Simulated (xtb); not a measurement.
**One shape, several levels: doublet CH3BF2Se+**

We compute a comparison of 3 runs (GFN2-xTB, GFN0-xTB, GFN1-xTB) of doublet CH3BF2Se+. 

The calculation is run with xtb 6.7.1.

17 further runs of the same task are left out: 17 set aside as unsound or not needed.

## 1. Starting point

The species is CH3BF2Se+ (8 atoms), meant as a doublet with charge +1. SMILES of the parent species: `FB(F)C[SeH]`. The shape comes from GFN2-xTB, which is rough for such elements, and wasn't checked as a minimum. This is one conformer, not always the lowest. That shape belongs to the parent species and isn't relaxed for this state.

Bond lengths: F1–B2 1.315 Å, B2–F3 1.319 Å, B2–C4 1.566 Å, C4–Se5 1.998 Å, C4–H6 1.088 Å, C4–H7 1.088 Å, Se5–H8 1.449 Å. Angles: F1–B2–F3 114.6°, F1–B2–C4 123.2°, F3–B2–C4 122.0°, B2–C4–Se5 104.7°, B2–C4–H6 115.7°, B2–C4–H7 114.2°, Se5–C4–H6 106.8°, Se5–C4–H7 104.7°, C4–Se5–H8 95.7°, H6–C4–H7 109.7°.

## 2. Energy and forces at GFN2-xTB (run 1)

in.coord reads:

```
$coord angs
    -1.3910800    -1.2653800     1.0608800  F
    -0.2317500    -0.7385000     0.7347800  B
     0.7886000    -1.5706000     0.8070600  F
    -0.0742200     0.7238300     0.1967100  C
    -0.1117900     0.5401400    -1.7929700  Se
     0.8600200     1.2216000     0.4481800  H
    -0.9125800     1.3777000     0.4292700  H
     1.0728000    -0.2887800    -1.8839100  H
$end
```

On the command line:

```sh
$ xtb in.coord --chrg 1 -u 1 --grad > in.out 2> xtb.err
```

Standard output:

```text
* xtb version 6.7.1
[...]
          :  # basis functions                  29          :
[...]
          :  # electrons                        29          :
[...]
          :  Hamiltonian                  GFN2-xTB          :
[...]
          :  net charge                          1          :
          :  unpaired electrons                  1          :
[...]
   *** convergence criteria satisfied after 12 iterations ***
[...]
         ::                     SUMMARY                     ::
         :::::::::::::::::::::::::::::::::::::::::::::::::::::
         :: total energy             -17.119154009216 Eh    ::
         :: gradient norm              0.055363821205 Eh/a0 ::
         :: HOMO-LUMO gap              4.193454251107 eV    ::
         ::.................................................::
         :: SCC energy               -17.207680762442 Eh    ::
         :: -> isotropic ES            0.163284435082 Eh    ::
         :: -> anisotropic ES         -0.001900388980 Eh    ::
         :: -> anisotropic XC         -0.000958958434 Eh    ::
         :: -> dispersion             -0.003699241846 Eh    ::
         :: repulsion energy           0.088526753226 Eh    ::
         :: add. restraining           0.000000000000 Eh    ::
         :: total charge               1.000000000000 e     ::
         :::::::::::::::::::::::::::::::::::::::::::::::::::::
[...]
        15        1.0000           -0.6290127             -17.1163 (HOMO)
        16                         -0.4749061             -12.9229 (LUMO)
[...]
     #   Z          covCN         q      C6AA      α(0)
     1   9 F        0.723    -0.177    11.006     3.918
     2   5 B        2.411     0.521    18.010     7.778
     3   9 F        0.723    -0.194    11.181     3.949
     4   6 C        3.709    -0.176    24.099     7.016
     5  34 Se       1.950     0.534   218.675    25.767
     6   1 H        0.925     0.165     1.295     1.779
     7   1 H        0.925     0.150     1.395     1.847
     8   1 H        0.924     0.178     1.218     1.726
[...]
molecular dipole:
                 x           y           z       tot (Debye)
 q only:        0.231       1.248      -2.174
   full:        0.320       1.210      -1.994       5.983
molecular quadrupole (traceless):
[...]
          | TOTAL ENERGY              -17.119154009216 Eh   |
          | GRADIENT NORM               0.055363821205 Eh/α |
          | HOMO-LUMO GAP               4.193454251107 eV   |
           -------------------------------------------------
[...]
```

Standard error:

```text
normal termination of xtb
```

It took 0.03 s on 1 thread of Intel Xeon Platinum 8488C (Sapphire Rapids), shared host.

## 3. Energy and gradient at GFN0-xTB (run 2)

mol.xyz reads:

```xyz
8

F     -1.39108000    -1.26538000     1.06088000
B     -0.23175000    -0.73850000     0.73478000
F      0.78860000    -1.57060000     0.80706000
C     -0.07422000     0.72383000     0.19671000
Se    -0.11179000     0.54014000    -1.79297000
H      0.86002000     1.22160000     0.44818000
H     -0.91258000     1.37770000     0.42927000
H      1.07280000    -0.28878000    -1.88391000
```

On the command line:

```sh
$ xtb mol.xyz --chrg 1 -u 1 --grad --gfn 0 > run.log
```

Standard output:

```text
* xtb version 6.7.1
[...]
          :  # basis functions                  32          :
[...]
          :  # electrons                        29          :
[...]
 Zeroth order Hamiltonian       ...        0 min,  0.000 sec ( 12.323%)
[...]
         ::                     SUMMARY                     ::
         :::::::::::::::::::::::::::::::::::::::::::::::::::::
         :: total energy             -14.416957101191 Eh    ::
         :: gradient norm              0.045768957967 Eh/a0 ::
         :: HOMO-LUMO gap              3.997591476008 eV    ::
         ::.................................................::
         :: H0 energy                -15.907811798816 Eh    ::
         :: repulsion energy           0.123501954175 Eh    ::
         :: electrostat energy         1.399214057484 Eh    ::
         :: -> Gsolv                   0.000000000000 Eh    ::
         ::    -> Gsasa                0.000000000000 Eh    ::
         ::    -> Gshift               0.000000000000 Eh    ::
         :: dispersion energy         -0.001616032334 Eh    ::
         :: short-range corr.         -0.030245281700 Eh    ::
         :: add. restraining           0.000000000000 Eh    ::
         :: total charge               1.000000000000 e     ::
         :::::::::::::::::::::::::::::::::::::::::::::::::::::
[...]
        15        1.0000           -0.4080957             -11.1048 (HOMO)
        16                         -0.2611869              -7.1073 (LUMO)
[...]
     #   Z          covCN         q      C6AA      α(0)
     1   9 F        0.723    -0.087    10.184     3.677
     2   5 B        2.411     0.308    32.741     9.996
     3   9 F        0.723    -0.099    10.297     3.697
     4   6 C        3.709    -0.086    24.912     7.217
     5  34 Se       1.950     0.155   222.803    26.080
     6   1 H        0.925     0.253     0.865     1.454
     7   1 H        0.925     0.274     0.792     1.391
     8   1 H        0.924     0.282     0.765     1.368
[...]
          | TOTAL ENERGY              -14.416957101191 Eh   |
          | GRADIENT NORM               0.045768957967 Eh/α |
          | HOMO-LUMO GAP               3.997591476008 eV   |
           -------------------------------------------------
[...]
```

Standard error:

```text
normal termination of xtb
```

It took 0.034 s on 1 thread of Intel Xeon Platinum 8488C (Sapphire Rapids), shared host.

## 4. Energy and gradient at GFN1-xTB (run 3)

input.inp reads:

```
$chrg 1
$spin 1
$end
```

geom.xyz reads:

```xyz
8

F     -1.391080    -1.265380     1.060880
B     -0.231750    -0.738500     0.734780
F      0.788600    -1.570600     0.807060
C     -0.074220     0.723830     0.196710
Se    -0.111790     0.540140    -1.792970
H      0.860020     1.221600     0.448180
H     -0.912580     1.377700     0.429270
H      1.072800    -0.288780    -1.883910
```

On the command line:

```sh
$ xtb geom.xyz --grad --json -I input.inp --gfn 1 -P 1 > out.txt
```

Standard output:

```text
* xtb version 6.7.1
[...]
          :  # basis functions                  32          :
[...]
          :  # electrons                        29          :
[...]
          :  Hamiltonian                  GFN1-xTB          :
[...]
          :  net charge                          1          :
          :  unpaired electrons                  1          :
[...]
   *** convergence criteria satisfied after 13 iterations ***
[...]
         ::                     SUMMARY                     ::
         :::::::::::::::::::::::::::::::::::::::::::::::::::::
         :: total energy             -18.312267121474 Eh    ::
         :: gradient norm              0.056071915701 Eh/a0 ::
         :: HOMO-LUMO gap              4.694906508256 eV    ::
         ::.................................................::
         :: SCC energy               -18.406931617325 Eh    ::
         :: -> electrostatic           0.171578869952 Eh    ::
         :: repulsion energy           0.097011884184 Eh    ::
         :: dispersion energy         -0.002347388332 Eh    ::
         :: halogen bond corr.         0.000000000000 Eh    ::
         :: add. restraining           0.000000000000 Eh    ::
         :: total charge               1.000000000000 e     ::
         :::::::::::::::::::::::::::::::::::::::::::::::::::::
[...]
        15        1.0000           -0.6932212             -18.8635 (HOMO)
        16                         -0.5206866             -14.1686 (LUMO)
[...]
     #   Z sym  total        # sym  WBO       # sym  WBO       # sym  WBO
 ---------------------------------------------------------------------------
     1   9 F    1.271 --     2 B    1.108
     2   5 B    3.169 --     1 F    1.108     3 F    1.090     4 C    0.852
                             5 Se   0.106
     3   9 F    1.242 --     2 B    1.090
     4   6 C    3.907 --     5 Se   1.119     7 H    0.966     6 H    0.927
                             2 B    0.852
     5  34 Se   2.333 --     4 C    1.119     8 H    0.944     2 B    0.106
     6   1 H    0.980 --     4 C    0.927
     7   1 H    0.984 --     4 C    0.966
     8   1 H    0.958 --     5 Se   0.944
 ---------------------------------------------------------------------------
[...]
          | TOTAL ENERGY              -18.312267121474 Eh   |
          | GRADIENT NORM               0.056071915701 Eh/α |
          | HOMO-LUMO GAP               4.694906508256 eV   |
           -------------------------------------------------
[...]
```

Standard error:

```text
normal termination of xtb
```

It took 0.029 s on 1 thread of Intel Xeon Platinum 8488C (Sapphire Rapids), shared host.

## 5. All runs side by side

```
run     level  energy (Eh)  HOMO energy (eV)  LUMO energy (eV)  dispersion energy (kJ/mol)  wall time
  1  GFN2-xTB   -17.119154            -17.12            -12.92                       -9.71     0.03 s
  2  GFN0-xTB   -14.416957            -11.10             -7.11                       -4.24    0.034 s
  3  GFN1-xTB   -18.312267            -18.86            -14.17                       -6.16    0.029 s
```

## 6. What came out

```
                          quantity         value
               run 3: total energy  -18.31227 Eh
run 3: HOMO energy (partly filled)     -18.86 eV
                run 3: LUMO energy     -14.17 eV
          run 3: dispersion energy  -6.16 kJ/mol
   run 3: largest force on an atom    1.814 eV/Å
```

Force-field and semi-empirical energies have zeros of their own, so their totals don't compare. All runs together took 0.093 s, the longest 0.034 s.
